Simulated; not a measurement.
# CrI3: magnetic states, part 2 of 3

The task, for CrI3: compare magnetic states; the runs are relaxing cell and atoms, phonons and single point.

DFT PBE+D3(BJ), scalar-relativistic, plane waves, PAW. Earlier steps stand in the parts before.

## Step 3: Phonons

It takes the final geometry of step 2.

Contents of input.yaml:

```yaml
crystal:
  lattice:
    - [3.4090608634, 1.9682222072, 6.4933863946]
    - [-3.4090608634, 1.9682222072, 6.4933863946]
    - [0.0, -3.9364444143, 6.4933863946]
  atoms:
    - { symbol: Cr, position: [0.3338624453, 0.3338624453, 0.3338624453], spin: 3.0 }
    - { symbol: Cr, position: [0.6661375547, 0.6661375547, 0.6661375547], spin: 3.0 }
    - { symbol: I, position: [0.7317635218, 0.4294043731, 0.0782705262] }
    - { symbol: I, position: [0.0782705262, 0.7317635218, 0.4294043731] }
    - { symbol: I, position: [0.4294043731, 0.0782705262, 0.7317635218] }
    - { symbol: I, position: [0.2682364782, 0.5705956269, 0.9217294738] }
    - { symbol: I, position: [0.9217294738, 0.2682364782, 0.5705956269] }
    - { symbol: I, position: [0.5705956269, 0.9217294738, 0.2682364782] }
magnetization:
  spin_polarized: true
  initial_magnetization: 6
  spin_locking: { lock_magnetization: hard }
scf:
  occupations: { method: fixed }
output:
  populations: true
hamiltonian:
  dispersion: d3bj
  xc: pbe
phonons:
  method: dfpt
  dielectric: true
  rigid_motions: translations
  eigenvectors: true
kpoints:
  mp_grid: { grid: [5, 5, 5] }
```

Started as:

```sh
$ dft run input.yaml --threads 4 --pin off --max-ram 9216MiB --backend cpu --events-out ev --progress --plain --runs-dir out
```

The program printed:

```text
Warning: RAYON_NUM_THREADS=4 ignored (pool sized by the plan → 4); use --threads N
Engine: dft, x86_64-unknown-linux-gnu
Pseudopotentials: kind: paw
Pseudopotential: Cr, paw, valence charge 14, recommended cutoff 420 eV (normal), Cr.paw
Pseudopotential: I, paw, valence charge 17, recommended cutoff 420 eV (normal), I.paw
Functional definition: PBE
  parameter kappa = 0.804
  parameter beta = 0.06672455060314922
  exchange = pbe_x(kappa = kappa, mu = beta*pi^2/3)
  correlation = pbe_c(beta = beta)
Crystal: 8 atoms, lattice volume = 261.416 Å³
Basis set: ecut = 420 eV, 5145 PW (Γ), exchange–correlation on 108×108×108 points (8 copies of the dense FFT grid, shifted against one another)
Bands: 82, of which v1, the nominal top of the filled ones, is band 65 counted from 1 (64 counted from 0)
Symmetry: 6 space group operations
Space group: R-3 (ITA 148), of the structure as read, at distance tolerance 6.4e-5 Å
Magnetic group: BNS 148.17 (UNI 1247), of the structure as read, at distance tolerance 6.4e-5 Å
k-points: 23 of 125
Non-local potential: Cr, projectors of the file, l = 0: 3, l = 1: 2, l = 2: 3, l = 3: 1
Non-local potential: I, projectors of the file, l = 0: 2, l = 1: 2, l = 2: 2, l = 3: 2
PAW form: soft (Blöchl's): semilocal exchange-correlation on the pseudo side does not see the compensation charge
PAW one-centre angular grid: Cr, 590 points (default); XC on 64 Gauss nodes
PAW one-centre angular grid: I, 590 points (default); XC on 64 Gauss nodes
Initial density: superposition of atomic densities (chi_scale 0.1, normalization cell, long waves kept (reshape's long-wave potential 0.07 eV rms))
Starting moments: Σ|m| = 6 μB on 2 of 8 sites
Initial wavefunctions: pseudopotential atomic-orbital guess
Functional: x = pbe(κ = 0.804, μ = 0.2195149727645171), c = pbe(β = 0.06672455060314922)
SCF 1 converged in 11 iterations: F = -51839.218365 eV  dr2 = 1.84e-8
a single point of the input's cell can leave the moments in the input for a lower state (scf.lower_state_search): this run first made a single point of its cell. This run's own SCFs start from the density of the state that the single point found, with the moments in the input. The single point stayed on the moments in the input.
k-points: 63 of 125 (irreducible under 1 space group operation, time reversal used)
Initial density: read from a saved state, or passed on in memory by an earlier SCF of this step, an earlier step, the calling program or the single point that the run made first
Starting moments: Σ|m| = 6 μB on 2 of 8 sites; this step starts from the density that it was given
iter 1 solved again at ethr=6.93e-7 eV; its pass at ethr=3.10e-3 eV (dr2=9.01e-4 eV) is discarded
SCF iter   1: F=—  HF=-51839.218449 eV  |F-HF|=—  |Δ(HF+E_count)|=         —  Δρ=1.74e-6 (↑1.22e-6 ↓1.74e-6)  dr2=1.71e-8  dr2_m=1.78e-9  M=6.000 μB ∫|m|=7.128 μB  β_m=0.30  ethr=6.93e-7  ⟨swp⟩=3.0  Hψ=57412  notcnv=0  defer=1498
eigensolver tolerance schedule: the retry pair's looser diagonalisation over-reported the residual by 52742.24 of it (diagonalisation noise at an unbounded share of the residual, at the tolerance the schedule requests for it); recorded, not acted on — ethr = c·dr2/N_el stays at c = 1.0e-1
preconditioner: auto → Resta (q_TF=auto, 2.428 Å⁻¹)  ε∞=4.4  [insulator: Δε(μ)=1.116 eV  Ē_g=9.102 eV  n_scr=58 (ndim 8)  ℏωp=16.9 eV  f_vac=0.075  ε∞_Penn≈4.4]
spin=Collinear: Resta preconditioning applied to the charge; magnetization (m = ρ↑ − ρ↓) channel mixes plain (no charge-response kernel on spin).
SCF iter   2: F=—  HF=-51839.218365 eV  |F-HF|=—  |Δ(HF+E_count)|=   8.31e-5  Δρ=1.04e-6 (↑1.04e-6 ↓9.59e-7)  dr2=6.57e-9  dr2_m=1.10e-9  M=6.000 μB ∫|m|=7.128 μB  β_m=0.49  ethr=1.31e-11  ⟨swp⟩=3.9  Hψ=22208  notcnv=0  defer=1470
SCF iter   3: F=—  HF=-51839.218365 eV  |F-HF|=—  |Δ(HF+E_count)|=   8.54e-9  Δρ=6.74e-7 (↑3.86e-7 ↓6.74e-7)  dr2=2.86e-9  dr2_m=1.92e-10  M=6.000 μB ∫|m|=7.128 μB  β_m=0.52  ethr=5.06e-12  ⟨swp⟩=2.0  Hψ=12405  notcnv=0  defer=1470
SCF iter   4: F=—  HF=-51839.218365 eV  |F-HF|=—  |Δ(HF+E_count)|=   3.91e-9  Δρ=4.82e-7 (↑4.82e-7 ↓1.90e-7)  dr2=1.49e-9  dr2_m=1.23e-10  M=6.000 μB ∫|m|=7.128 μB  β_m=0.57  ethr=2.20e-12  ⟨swp⟩=2.0  Hψ=12468  notcnv=0  defer=1470
SCF iter   5: F=—  HF=-51839.218365 eV  |F-HF|=—  |Δ(HF+E_count)|=  7.35e-10  Δρ=1.75e-7 (↑1.75e-7 ↓1.61e-7)  dr2=3.41e-10  dr2_m=1.20e-12  M=6.000 μB ∫|m|=7.128 μB  β_m=0.68  ethr=1.15e-12  ⟨swp⟩=2.0  Hψ=11716  notcnv=0  defer=1470
SCF iter   6: F=-51839.218365 eV  HF=-51839.218365 eV  |F-HF|=2.18e-11  |Δ(HF+E_count)|=  1.16e-10  Δρ=7.42e-8 (↑7.42e-8 ↓6.05e-8)  dr2=5.49e-11  dr2_m=3.08e-13  M=6.000 μB ∫|m|=7.128 μB  ethr=1.00e-12  ⟨swp⟩=17.7  Hψ=74602  notcnv=0
SCF 2 converged in 6 iterations: F = -51839.218365 eV  dr2 = 5.49e-11
NSCF: frozen V_eff on 13 k-points
NSCF: frozen V_eff on 13 k-points
DFPT response loops at Γ: preconditioner auto → Resta (q_TF=auto, 2.428 Å⁻¹)  ε∞=7.3 (no band partly filled); β = 1.00, the filter's whole step (`scf.mixing.beta` (0.30) is not read by the response loops at its default; to damp them type it under 1.00, their step now; it binds the ground state too); Broyden in place of MSR1
the response loops of the zone centre start from zero, take more passes and end by a threshold: the memory limit or budget leaves too little room for the subspace of the ground state's own states beside the solves, or none could be made (phonons.method)
── the response to a field inside a basis, on 8×8×8 k-points: an SCF that follows is theirs, and a resumed run solves both again ──
Bands: 69, of which v1, the nominal top of the filled ones, is band 65 counted from 1 (64 counted from 0)
k-points: 88 of 512
Initial density: handed on by an earlier stage of this run
Initial wavefunctions: pseudopotential atomic-orbital guess (no wavefunctions were taken with the density)
Eigensolver: Dense (176 Hₖ)
SCF iter   1: F=—  HF=-51838.939379 eV  |F-HF|=—  |Δ(HF+E_count)|=         —  Δρ=1.40e-4 (↑1.28e-4 ↓1.40e-4)  dr2=6.41e-5  dr2_m=1.05e-5  M=6.000 μB ∫|m|=7.125 μB  β_m=0.30  ethr=1.00e-1
preconditioner: auto → Resta (q_TF=auto, 2.428 Å⁻¹)  ε∞=11.3  [insulator: Δε(μ)=1.082 eV  Ē_g=5.269 eV  n_scr=58 (ndim 8)  ℏωp=16.9 eV  f_vac=0.075  ε∞_Penn≈11.3]
spin=Collinear: Resta preconditioning applied to the charge; magnetization (m = ρ↑ − ρ↓) channel mixes plain (no charge-response kernel on spin).
SCF iter   2: F=—  HF=-51838.939376 eV  |F-HF|=—  |Δ(HF+E_count)|=   2.55e-6  Δρ=9.95e-5 (↑9.03e-5 ↓9.95e-5)  dr2=4.11e-5  dr2_m=5.40e-6  M=6.000 μB ∫|m|=7.125 μB  β_m=0.58  ethr=4.93e-8
SCF iter   3: F=—  HF=-51838.939393 eV  |F-HF|=—  |Δ(HF+E_count)|=   1.69e-5  Δρ=9.07e-5 (↑9.07e-5 ↓4.87e-5)  dr2=6.26e-5  dr2_m=1.41e-6  M=6.000 μB ∫|m|=7.124 μB  β_m=0.47  ethr=3.16e-8
SCF iter   4: F=—  HF=-51838.939387 eV  |F-HF|=—  |Δ(HF+E_count)|=   6.07e-6  Δρ=1.60e-5 (↑1.55e-5 ↓1.60e-5)  dr2=3.61e-6  dr2_m=3.84e-8  M=6.000 μB ∫|m|=7.124 μB  β_m=0.70  ethr=3.16e-8
SCF iter   5: F=—  HF=-51838.939387 eV  |F-HF|=—  |Δ(HF+E_count)|=   5.24e-7  Δρ=4.07e-6 (↑4.07e-6 ↓3.63e-6)  dr2=2.64e-7  dr2_m=2.55e-9  M=6.000 μB ∫|m|=7.124 μB  β_m=0.85  ethr=2.78e-9
SCF iter   6: F=-51838.939388 eV  HF=-51838.939388 eV  |F-HF|=4.01e-8  |Δ(HF+E_count)|=   2.38e-7  Δρ=1.17e-6 (↑1.14e-6 ↓1.17e-6)  dr2=2.47e-8  dr2_m=7.14e-11  M=6.000 μB ∫|m|=7.124 μB  ethr=2.03e-10
SCF 1 converged in 6 iterations: F = -51838.939388 eV  dr2 = 2.47e-8
DFPT response loops at Γ: preconditioner auto → Resta (q_TF=auto, 2.428 Å⁻¹)  ε∞=7.4 (no band partly filled); β = 1.00, the filter's whole step (`scf.mixing.beta` (0.30) is not read by the response loops at its default; to damp them type it under 1.00, their step now; it binds the ground state too); Broyden in place of MSR1
SCF converged after 6 iterations
Stability checked in part: among states of this total moment the steps that led to this state did not find it unstable. No probe was made; neither looks for a lower state of another moment (fixed_total_moment; see scf.lower_state_search)
Magnetization: 6.0000 μB (68.0000 up, 62.0000 down)
Absolute magnetization: 7.1311 μB (∫|ρ↑−ρ↓|, with the PAW one-centre terms)
Spin contamination: 0.2001 ħ² per cell (⟨S²⟩ above its minimum at these occupations)
Per-site moments (μB) at R_I (Å): [(2.923426800119985, 1.118328209984982), (2.923426800119985, 1.1183282099849827), (-0.04849720271625029, 1.1183282099849832), (-0.048497202716250805, 1.1183282099849832), (-0.04849720271625001, 1.1183282099849827), (-0.04849720271625031, 1.1183282099849825), (-0.04849720271625048, 1.1183282099849825), (-0.04849720271625028, 1.118328209984982)]
Free energy (F): -51839.218365 eV
Harris-Foulkes:  -51839.218365 eV  (|F-HF|=2.18e-11)
Internal energy: -51839.218365 eV  (E = F + TS)
E sigma→0 (E₀):  -51839.218365 eV
Fermi energy:    7.065319 (↑ 7.065319, ↓ 6.912872) eV
--- Per-component energies (eV) ---
  E_band       = -2777.363175
  E_kinetic    = 1815.519252
  E_local      = -16426.079344  (includes V_loc(G=0)·N_el)
  E_nonlocal   = -379.831452
  E_hartree    = 8159.767653
  E_xc         = -1044.325865
  E_vxc        = -1123.226790  (∫ρ·V_xc dr)
  E_paw        = -31292.188737  (= ΣΔE_a)
  E_vpaw       = -2983.280431  (= ΣTr[D̂ρ^β])
  E_aug_tail   = 0.000565  (compensation charges beyond the density's cutoff)
  E_ewald      = -12669.077400
  E_disp       = -3.003039  (pairwise vdW)
  E_smearing   = -0.000000  (= −TS)
  E_closure    = 0.000000  (closes the sum)
  Σ components = -51839.218365   (vs F -51839.218365, Δ=0.00e0)
--- Band table (eV; the first three rows and the last of 126) ---
  k-point 0 ↑: bands = ["-65.5102", "-65.5100", "-37.4591", "-37.4575", "-37.4575", "-37.4491", "-37.4491", "-37.4463", "-37.4416", "-37.4415", "-37.4414", "-37.4414", "-37.4398", "-37.4398", "-37.3550", "-37.3550", "-37.3546", "-37.3543", "-37.3542", "-37.3542", "-37.3393", "-37.3393", "-37.3391", "-37.3390", "-37.3382", "-37.3382", "-37.3228", "-37.3228", "-37.3223", "-37.3182", "-37.3182", "-37.3176", "-36.8613", "-36.8577", "-36.8577", "-36.8535", "-36.8499", "-36.8499", "-6.0421", "-4.9903", "-4.8094", "-4.8094", "-4.7400", "-4.7400", "2.3958", "2.5008", "3.3216", "3.3216", "3.4188", "3.4188", "3.7550", "4.3486", "4.4268", "4.4268", "4.8021", "4.8021", "5.0471", "5.8062", "5.8062", "5.9707", "6.2371", "6.2963", "6.2963", "6.6477", "6.6477", "6.9581", "7.0366", "7.0366", "8.4550", "8.4550", "8.6997", "8.6997", "12.0146", "12.1249", "12.5162", "13.4295", "13.5303", "13.5303", "13.6405", "13.6405", "14.9937", "15.2234"]
  k-point 1 ↑: bands = ["-65.5102", "-65.5101", "-37.4596", "-37.4573", "-37.4569", "-37.4494", "-37.4494", "-37.4462", "-37.4416", "-37.4415", "-37.4414", "-37.4411", "-37.4399", "-37.4399", "-37.3550", "-37.3549", "-37.3546", "-37.3545", "-37.3543", "-37.3540", "-37.3395", "-37.3393", "-37.3391", "-37.3388", "-37.3382", "-37.3382", "-37.3234", "-37.3226", "-37.3216", "-37.3187", "-37.3183", "-37.3173", "-36.8609", "-36.8580", "-36.8573", "-36.8542", "-36.8503", "-36.8493", "-5.9435", "-4.9663", "-4.9364", "-4.8422", "-4.7652", "-4.7382", "2.4307", "2.5349", "3.2158", "3.2933", "3.3564", "3.6773", "4.0519", "4.3358", "4.3882", "4.7014", "4.7417", "5.0034", "5.1510", "5.6011", "5.7286", "5.9007", "6.0816", "6.2933", "6.3253", "6.5484", "6.5680", "6.7316", "6.9189", "7.0414", "8.3526", "8.4541", "8.5924", "8.6954", "12.1325", "12.5202", "12.9108", "13.0675", "13.3619", "13.4456", "14.1764", "14.2913", "14.5523", "14.6998"]
  k-point 2 ↑: bands = ["-65.5102", "-65.5101", "-37.4600", "-37.4568", "-37.4563", "-37.4503", "-37.4499", "-37.4458", "-37.4416", "-37.4414", "-37.4414", "-37.4406", "-37.4401", "-37.4400", "-37.3550", "-37.3548", "-37.3547", "-37.3547", "-37.3543", "-37.3539", "-37.3397", "-37.3393", "-37.3389", "-37.3386", "-37.3383", "-37.3383", "-37.3238", "-37.3222", "-37.3209", "-37.3191", "-37.3185", "-37.3172", "-36.8600", "-36.8587", "-36.8565", "-36.8552", "-36.8511", "-36.8486", "-5.6849", "-5.2518", "-4.8852", "-4.8720", "-4.8159", "-4.7806", "2.3599", "2.8673", "3.0566", "3.4590", "3.5778", "3.9683", "4.0955", "4.2712", "4.4340", "4.5249", "4.7602", "5.0161", "5.4374", "5.5273", "5.6862", "5.8207", "5.9979", "6.1855", "6.2576", "6.3569", "6.4622", "6.6157", "6.8904", "7.0653", "8.2939", "8.4843", "8.5114", "8.6292", "11.7039", "12.4757", "12.8307", "13.3984", "13.5071", "13.8424", "13.8737", "14.0815", "14.2356", "14.2941"]
  k-point 62 ↓: bands = ["-62.4743", "-62.4742", "-37.4671", "-37.4666", "-37.4662", "-37.4658", "-37.4651", "-37.4645", "-37.4624", "-37.4623", "-37.4623", "-37.4610", "-37.4608", "-37.4607", "-37.3611", "-37.3610", "-37.3609", "-37.3607", "-37.3606", "-37.3601", "-37.3444", "-37.3440", "-37.3438", "-37.3436", "-37.3434", "-37.3433", "-37.3184", "-37.3182", "-37.3176", "-37.3172", "-37.3170", "-37.3170", "-33.8918", "-33.8905", "-33.8687", "-33.8672", "-33.8643", "-33.8628", "-5.6034", "-5.3077", "-5.0592", "-4.9548", "-4.8204", "-4.7792", "2.6207", "3.2079", "3.3275", "3.8488", "3.8994", "3.9524", "4.3524", "4.5840", "4.8906", "4.9687", "5.1273", "5.4324", "5.6578", "5.7192", "5.8907", "6.1160", "6.2748", "6.5335", "8.7862", "8.8932", "9.1147", "9.2407", "9.3139", "9.3890", "9.6151", "9.7037", "9.8192", "9.8854", "12.0157", "12.9994", "13.1880", "13.8217", "14.0140", "14.0983", "14.4456", "14.6201", "14.6631", "14.7202"]
--- Phonons (Γ-DFPT): 5 representative perturbations + reference, on 63 of 125 k-points (Σ response iterations 53) ---
  k mesh reduced under 1 symmetry operation, with k and −k counted as one. Each operation leaves every solved perturbation unchanged. A smaller set is not considered because the run solves the response to a homogeneous field
  ASR residual: 2.698e-4 → 0.000e0 eV/Å²; symmetrization residual: 2.340e-4 eV/Å²
  pairwise dispersion correction: d3bj (s6 = 1.0, s8 = 0.7875, a1 = 0.4289, a2_bohr = 4.4407), with the weights of each atom's references fixed at the reference crystal's, and the forces and stress that the weights' published response gives there kept as a pressure on the atom's counted neighbours (hamiltonian.dispersion)
  ASR residual per site (eV/Å²): 2.64e-4 2.64e-4 2.70e-4 2.28e-4 2.45e-4 2.70e-4 2.28e-4 2.45e-4
  Γ frequencies (cm⁻¹): 0.00 0.00 0.00 54.27 54.27 65.08 79.83 84.37 84.37 89.42 101.84 101.84 103.99 103.99 111.47 111.47 127.89 128.00 205.81 216.31 216.31 231.58 231.58 249.03
  ε∞ (high-frequency dielectric tensor):
        8.417519    -0.000000    -0.000000
       -0.000000     8.417519    -0.000000
       -0.000000    -0.000000     6.680813
  ε⁰ (static dielectric tensor: ions relaxed, cell fixed):
        9.665413    -0.000000    -0.000000
       -0.000000     9.665413    -0.000000
       -0.000000    -0.000000     6.876494
  ε⁰ − ε∞ (ionic part):
        1.247894    -0.000000     0.000000
       -0.000000     1.247894    -0.000000
        0.000000    -0.000000     0.195681
  softest optical mode at Γ: 54.27 cm⁻¹; the repairs (sum rule, projections) moved no ω² at Γ by more than (5.57 cm⁻¹)²
  Born effective charges Z* (e; rows j = field, columns β = displacement):
    site 0:
         2.53706    0.02607   -0.00000
        -0.02607    2.53706   -0.00000
         0.00000   -0.00000    1.03713
    site 1:
         2.53706    0.02607   -0.00000
        -0.02607    2.53706   -0.00000
         0.00000   -0.00000    1.03713
    site 2:
        -0.34291   -0.03919   -0.39604
        -0.02181   -1.34846   -0.07355
        -0.28425   -0.12226   -0.34571
    site 3:
        -1.12349   -0.42885    0.26172
        -0.41147   -0.56788   -0.30620
         0.24801   -0.18504   -0.34571
    site 4:
        -1.07066    0.44197    0.13432
         0.45936   -0.62072    0.37975
         0.03624    0.30730   -0.34571
    site 5:
        -0.34291   -0.03919   -0.39604
        -0.02181   -1.34846   -0.07355
        -0.28425   -0.12226   -0.34571
    site 6:
        -1.12349   -0.42885    0.26172
        -0.41147   -0.56788   -0.30620
         0.24801   -0.18504   -0.34571
    site 7:
        -1.07066    0.44197    0.13432
         0.45936   -0.62072    0.37975
         0.03624    0.30730   -0.34571
  Z* charge neutrality: 2.502e-2 e pre-enforcement
  solved inside a basis spanned on kpoints, on 8×8×8 k-points, taken by the longest dipole's decay: ε∞ is read to err by 3.2e-2, Z* by 1.1e-1 e (field_mesh: kpoints solves on kpoints); Z* is corrected for what the basis lacks
  optical modes at Γ without the LO–TO term, one row a degenerate level:
      ω (cm⁻¹)  modes    IR ((D/Å)²/amu)
         54.27      2             0.0000
         65.08      1             0.0186
         79.83      1             0.0000
         84.37      2             0.0154
         89.42      1             0.0000
        101.84      2             0.0000
        103.99      2             0.0000
        111.47      2             0.1847
        127.89      1             0.0159
        128.00      1             0.0000
        205.81      1             0.0000
        216.31      2            13.5158
        231.58      2             0.0000
        249.03      1             1.1548
  optical modes at Γ + LO–TO along q̂ = [1.0000, 0.0000, 0.0000]:
      ω (cm⁻¹)  modes    IR ((D/Å)²/amu)
         54.27      2             0.0000
         65.08      1             0.0186
         79.83      1             0.0000
         84.37      1             0.0077
         84.41      1             0.0055
         89.42      1             0.0000
        101.84      2             0.0000
        103.99      2             0.0000
        111.47      1             0.0923
        111.80      1             0.0652
        127.89      1             0.0159
        128.00      1             0.0000
        205.81      1             0.0000
        216.31      1             6.7579
        230.98      1             6.7872
        231.58      2             0.0000
        249.03      1             1.1548
  optical modes at Γ + LO–TO along q̂ = [0.0000, 1.0000, 0.0000]:
      ω (cm⁻¹)  modes    IR ((D/Å)²/amu)
         54.27      2             0.0000
         65.08      1             0.0186
         79.83      1             0.0000
         84.37      1             0.0077
         84.41      1             0.0055
         89.42      1             0.0000
        101.84      2             0.0000
        103.99      2             0.0000
        111.47      1             0.0923
        111.80      1             0.0652
        127.89      1             0.0159
        128.00      1             0.0000
        205.81      1             0.0000
        216.31      1             6.7579
        230.98      1             6.7872
        231.58      2             0.0000
        249.03      1             1.1548
  optical modes at Γ + LO–TO along q̂ = [0.0000, 0.0000, 1.0000]:
      ω (cm⁻¹)  modes    IR ((D/Å)²/amu)
         54.27      2             0.0000
         65.25      1             0.0177
         79.83      1             0.0000
         84.37      2             0.0154
         89.42      1             0.0000
        101.84      2             0.0000
        103.99      2             0.0000
        111.47      2             0.1847
        127.96      1             0.0150
        128.00      1             0.0000
        205.81      1             0.0000
        216.31      2            13.5158
        231.58      2             0.0000
        251.85      1             1.1566
--- Löwdin populations: 8 sites ---
  site symbol       q [e]    m [muB]
     0     Cr     13.4203     3.1560
     1     Cr     13.4203     3.1560
     2      I     17.1188    -0.0664
     3      I     17.1188    -0.0664
     4      I     17.1188    -0.0664
     5      I     17.1188    -0.0664
     6      I     17.1188    -0.0664
     7      I     17.1188    -0.0664
  spilling = 0.003438 (of n_electrons = 130.000000)
```

It took 22 min on 4 threads of Intel Xeon Platinum 8488C (Sapphire Rapids), shared host; peak memory 7.1 GiB.

The optical modes at Γ, the three translations left out and without the macroscopic field of LO modes (i: imaginary):

```csv
cm⁻¹,modes,IR intensity ((D/Å)²/amu)
54,2,0.00
65,1,0.02
80,1,0.00
84,2,0.02
89,1,0.00
102,2,0.00
104,2,0.00
111,2,0.18
128,1,0.02
128,1,0.00
206,1,0.00
216,2,13.52
232,2,0.00
249,1,1.15
```

Displacements in the lowest optical mode (54 cm⁻¹), eigenvector over the root of the mass, scaled so that the longest move is 1. It is one member of a degenerate level, so its direction within the level is arbitrary.

```csv
atom,x,y,z
Cr1,0.05,0.00,0.00
Cr2,-0.05,0.00,0.00
I3,0.33,0.10,-0.21
I4,-0.16,0.42,-0.42
I5,0.36,0.69,0.63
I6,-0.33,-0.10,0.21
I7,0.16,-0.42,0.42
I8,-0.36,-0.69,-0.63
```

Displacements in the highest mode (249 cm⁻¹), eigenvector over the root of the mass, scaled so that the longest move is 1.

```csv
atom,x,y,z
Cr1,0.00,0.00,-1.00
Cr2,0.00,0.00,-1.00
I3,0.06,0.00,0.14
I4,-0.03,0.05,0.14
I5,-0.03,-0.05,0.14
I6,0.06,0.00,0.14
I7,-0.03,0.05,0.14
I8,-0.03,-0.05,0.14
```

Born effective charges (e), diagonal parts, one row a distinct site:

```csv
atom,Z*xx,Z*yy,Z*zz,mean
Cr1,2.54,2.54,1.04,2.04
I3,-0.34,-1.35,-0.35,-0.68
```

Each polar mode adds Δε = (4.92064×10⁷/V)·S/ν² along x (S its oscillator strength in e²/amu, ν in cm⁻¹, V = 261.42 Å³):

```csv
ν (cm⁻¹),S_xx,Δε
84.4,0.0003,0.01
111.5,0.0040,0.06
216.3,0.2929,1.18
```

The sum is 1.25; with ε∞,xx = 8.42 that makes 9.67, and the run's static tensor has 9.67.

(Part 2 of 3 ends here.)
